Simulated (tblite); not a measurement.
**IPEA1-xTB run of CH8Si2 ((H3Si)2CH2)**

Aim: the electronic atomisation energy of CH8Si2 ((H3Si)2CH2) at IPEA1-xTB, from 4 runs. 

The results are computed with tblite 0.8.0.

10 further runs of the same task are left out: 10 set aside as unsound or not needed.

### 1 Starting point

CH8Si2 has 11 atoms, charge 0, and is taken as a singlet. Geometry: relaxed at GFN2-xTB.

Bond lengths: Si1–C5 1.898 Å, C5–Si6 1.899 Å, Si1–H2 1.467 Å, Si1–H3 1.464 Å, Si1–H4 1.465 Å, Si6–H7 1.464 Å, Si6–H8 1.465 Å, Si6–H9 1.467 Å, C5–H10 1.091 Å, C5–H11 1.091 Å. Some angles: Si1–C5–Si6 115.6°, Si1–C5–H10 108.8°, Si1–C5–H11 108.7°, Si6–C5–H10 108.7°, Si6–C5–H11 108.8°, H2–Si1–C5 109.6°, H3–Si1–C5 110.0°, H4–Si1–C5 109.8°, C5–Si6–H7 109.9°, C5–Si6–H8 110.0°.

### 2 Energy and forces at IPEA1-xTB

The input, xtb_job.py:

```python
import json
import numpy as np
from ase import Atoms
from tblite.ase import TBLite
from ase.units import kcal, mol as mol_
from ase.units import Debye

atoms = Atoms(
    symbols=["Si", "H", "H", "H", "C", "Si", "H", "H", "H", "H", "H"],
    positions=[
        [-0.944790, -1.272800, 0.365160],
        [-1.549050, -1.738300, 1.618400],
        [-0.044740, -2.310790, -0.141770],
        [-2.005800, -1.024470, -0.613670],
        [0.024750, 0.327990, 0.682350],
        [0.927780, 1.052240, -0.822520],
        [1.955360, 0.116710, -1.283710],
        [-0.025590, 1.305740, -1.905320],
        [1.569230, 2.317000, -0.447580],
        [0.754090, 0.147200, 1.473830],
        [-0.661240, 1.079490, 1.074840],
    ],
)
start = atoms.get_positions()

atoms.calc = TBLite(method="IPEA1-xTB", accuracy=0.1, spin_polarization=1.0, verbosity=0)
print(f"Potential energy: {atoms.get_potential_energy() / (kcal / mol_):.6f} kcal/mol")
print(f"Dipole: {np.linalg.norm(atoms.get_dipole_moment()) / Debye:.4f} D")
for a, q in zip(atoms, atoms.get_charges()):
    print(f"{a.symbol}{a.index + 1} {q:+.4f}")
print("Forces (eV/angstrom):")
for a, F in zip(atoms, atoms.get_forces()):
    print(f"{a.symbol:<2} {F[0]:11.6f} {F[1]:11.6f} {F[2]:11.6f}")
json.dump(dict(energy=atoms.get_potential_energy(), forces=atoms.get_forces().tolist(), dipole=atoms.get_dipole_moment().tolist(), charges=atoms.get_charges().tolist(),
               symbols=atoms.get_chemical_symbols(), start=start.tolist(), final=atoms.positions.tolist()), open("results.json", "w"))
```

Run with:

```console
$ python xtb_job.py
```

Standard output:

```text
Potential energy: -6722.051558 kcal/mol
Dipole: 1.2429 D
Si1 +0.1461
H2 -0.0557
H3 -0.0517
H4 -0.0519
C5 -0.1159
Si6 +0.1461
H7 -0.0519
H8 -0.0516
H9 -0.0557
H10 +0.0711
H11 +0.0711
Forces (eV/angstrom):
Si   -0.331895   -0.567107   -0.133039
H     0.251928    0.160100   -0.639118
H    -0.461677    0.455552    0.226106
H     0.495491   -0.167265    0.461718
C     0.001933   -0.286789   -0.570229
Si    0.298418    0.244782   -0.541504
H    -0.478592    0.460538    0.173827
H     0.490111   -0.109442    0.480471
H    -0.272666   -0.590950   -0.253855
H     0.366053   -0.040329    0.490180
H    -0.359103    0.440910    0.305443
```

It took 1 s on 1 thread of Intel Xeon at 2.50GHz (Skylake/Cascade Lake), shared host.

### 3 The C atom: the energy at IPEA1-xTB

The input, job.py:

```python
# IPEA1-xTB single point
import json
import numpy as np
from tblite.interface import Calculator

symbols = ["C"]
numbers = np.array([6])
positions = np.array([  # bohr
    [0.000000, 0.000000, 0.000000],
])

calculator = Calculator("IPEA1-xTB", numbers, positions, charge=0, uhf=2)
calculator.set("verbosity", 0)
calculator.set("accuracy", 0.1)
calculator.add("spin-polarization", 1.0)
sp = calculator.singlepoint()

print(f"Energy: {sp.get('energy') * 627.5095:.8f} kcal/mol")
eps = np.atleast_2d(sp.get("orbital-energies")) * 27.211386
occ = np.atleast_2d(sp.get("orbital-occupations"))
filled = occ.sum(axis=0) if eps.shape[0] == 1 else occ[0]
homo = np.nonzero(filled > 0.5)[0].max()
print(f"HOMO {eps[0, homo]:.4f} eV")
if homo + 1 < eps.shape[1]:
    print(f"LUMO {eps[0, homo + 1]:.4f} eV, gap {eps[0, homo + 1] - eps[0, homo]:.4f} eV")
mu = sp.get("dipole") * 2.541746
print(f"Dipole moment: {np.linalg.norm(mu):.4f} D, components " + " ".join(f"{c:.4f}" for c in mu))
q = sp.get("charges")
print("Charges:", " ".join(f"{s}{i + 1}={c:+.4f}" for i, (s, c) in enumerate(zip(symbols, q))))
out = {k: np.asarray(sp.get(k)).tolist() for k in ("energy", "gradient", "charges", "dipole", "orbital-energies", "orbital-occupations")}
out.update(symbols=symbols, positions=(positions * 0.529177210903).tolist())
json.dump(out, open("results.json", "w"))
```

Run the same way, it converges to -1.93940 Eh (log not shown).

### 4 The H atom: the energy at IPEA1-xTB

The input, start.xyz:

```xyz
1
start geometry
H      0.000000     0.000000     0.000000
```

The input, xtb_job.py:

```python
"""IPEA1-xTB single point"""
import json
import numpy as np
from tblite.interface import Calculator
from tblite.interface import symbols_to_numbers

symbols = list(map(str, np.loadtxt("start.xyz", skiprows=2, usecols=0, dtype=str, ndmin=1)))
numbers = np.array(symbols_to_numbers(symbols))
positions = np.loadtxt("start.xyz", skiprows=2, usecols=(1, 2, 3), ndmin=2) / 0.529177210903

calculator = Calculator("IPEA1-xTB", numbers, positions, charge=0, uhf=1)
calculator.set("accuracy", 0.1)
calculator.add("spin-polarization", 1.0)
result = calculator.singlepoint()

print(f"Energy: {result.get('energy') * 2625.4996:.8f} kJ/mol")
eps = np.atleast_2d(result.get("orbital-energies")) * 27.211386
occ = np.atleast_2d(result.get("orbital-occupations"))
filled = occ.sum(axis=0) if eps.shape[0] == 1 else occ[0]
homo = np.nonzero(filled > 0.5)[0].max()
print("  MO   occupation   energy/eV")
for i in range(max(0, homo - 4), min(eps.shape[1], homo + 5)):
    print(f"{i + 1:4d} {filled[i]:10.4f} {eps[0, i]:12.4f}")
mu = result.get("dipole") * 2.541746
print(f"|mu|: {np.linalg.norm(mu):.4f} D, components " + " ".join(f"{c:.4f}" for c in mu))
q = result.get("charges")
print("Charges:", " ".join(f"{s}{i + 1}={c:+.4f}" for i, (s, c) in enumerate(zip(symbols, q))))
out = {k: np.asarray(result.get(k)).tolist() for k in ("energy", "gradient", "charges", "dipole", "orbital-energies", "orbital-occupations")}
out.update(symbols=symbols, positions=(positions * 0.529177210903).tolist())
json.dump(out, open("results.json", "w"))
```

Run the same way, it converges to -0.42249 Eh (log not shown).

### 5 The Si atom: a single-point energy at IPEA1-xTB

The input, run.py:

```python
import json
import numpy as np
from tblite.interface import Calculator

symbols = ["Si"]
numbers = np.array([14])
positions = np.array([
    [0.000000, 0.000000, 0.000000],
]) / 0.5291772  # angstrom to bohr

xtb = Calculator("IPEA1-xTB", numbers, positions, charge=0, uhf=2)
xtb.set("accuracy", 0.1)
xtb.add("spin-polarization", 1.0)
wfn = xtb.singlepoint()

print(f"Total energy: {wfn.get('energy'):.8f} Eh")
eps = np.atleast_2d(wfn.get("orbital-energies")) * 27.211386
occ = np.atleast_2d(wfn.get("orbital-occupations"))
filled = occ.sum(axis=0) if eps.shape[0] == 1 else occ[0]
homo = np.nonzero(filled > 0.5)[0].max()
print(f"HOMO {eps[0, homo]:.4f} eV")
if homo + 1 < eps.shape[1]:
    print(f"LUMO {eps[0, homo + 1]:.4f} eV, gap {eps[0, homo + 1] - eps[0, homo]:.4f} eV")
mu = wfn.get("dipole") * 2.541746
print(f"Dipole moment: {np.linalg.norm(mu):.4f} D, components " + " ".join(f"{c:.4f}" for c in mu))
q = wfn.get("charges")
print("Charges:", " ".join(f"{s}{i + 1}={c:+.4f}" for i, (s, c) in enumerate(zip(symbols, q))))
out = {k: np.asarray(wfn.get(k)).tolist() for k in ("energy", "gradient", "charges", "dipole", "orbital-energies", "orbital-occupations")}
out.update(symbols=symbols, positions=(positions * 0.529177210903).tolist())
json.dump(out, open("results.json", "w"))
```

Run with:

```console
$ python run.py
```

Standard output:

```text
------------------------------------------------------------
  cycle        total energy    energy error   density error
------------------------------------------------------------
      1     -1.652198985142  -1.6521990E+00   8.1649658E-01
      2     -1.652198985142   0.0000000E+00   4.8989795E-01
      3     -1.652198985142   0.0000000E+00   2.9390938E-05
      4     -1.652198985142   0.0000000E+00   9.1374525E-14
------------------------------------------------------------

 total:                                   0.003 sec
Total energy: -1.65219899 Eh
HOMO -8.3397 eV
LUMO -3.1401 eV, gap 5.1996 eV
Dipole moment: 0.0000 D, components 0.0000 0.0000 0.0000
Charges: Si1=+0.0000
```

It took 1.3 s on 1 thread of Intel Xeon at 2.50GHz (Skylake/Cascade Lake), shared host.

### 6 Results

At IPEA1-xTB:

| quantity | value |
| --- | --- |
| molecule: total energy | -10.71227 Eh |
| molecule: dipole moment | 1.24 D |
| molecule: largest force on an atom | 0.705 eV/Å |
| C atom: total energy | -1.93940 Eh |
| C atom: dipole moment | 0.00 D |
| C atom: HOMO energy (as the program lists it) | -11.01 eV |
| C atom: LUMO energy (as the program lists it) | -4.73 eV |
| C atom: largest force on an atom | 0.000 eV/Å |
| H atom: total energy | -0.42249 Eh |
| H atom: dipole moment | 0.00 D |
| H atom: HOMO energy (as the program lists it) | -12.47 eV |
| H atom: largest force on an atom | 0.000 eV/Å |
| Si atom: total energy | -1.65220 Eh |
| Si atom: dipole moment | 0.00 D |
| Si atom: HOMO energy (as the program lists it) | -8.34 eV |
| Si atom: LUMO energy (as the program lists it) | -3.14 eV |
| Si atom: largest force on an atom | 0.000 eV/Å |
| electronic atomisation energy | 56.833 eV |

In words: Taking the molecule apart into free atoms costs 56.83 eV (1311 kcal/mol), before zero-point energy and without spin-orbit coupling. The largest force (molecule) is 0.71 eV/Å: the shape isn't a stationary point for this species at this level. Tight-binding and semi-empirical models aren't fitted to free atoms, so this value can be far from the true one. Mulliken charges (molecule) run from -0.12 on C5 to +0.15 on Si6.
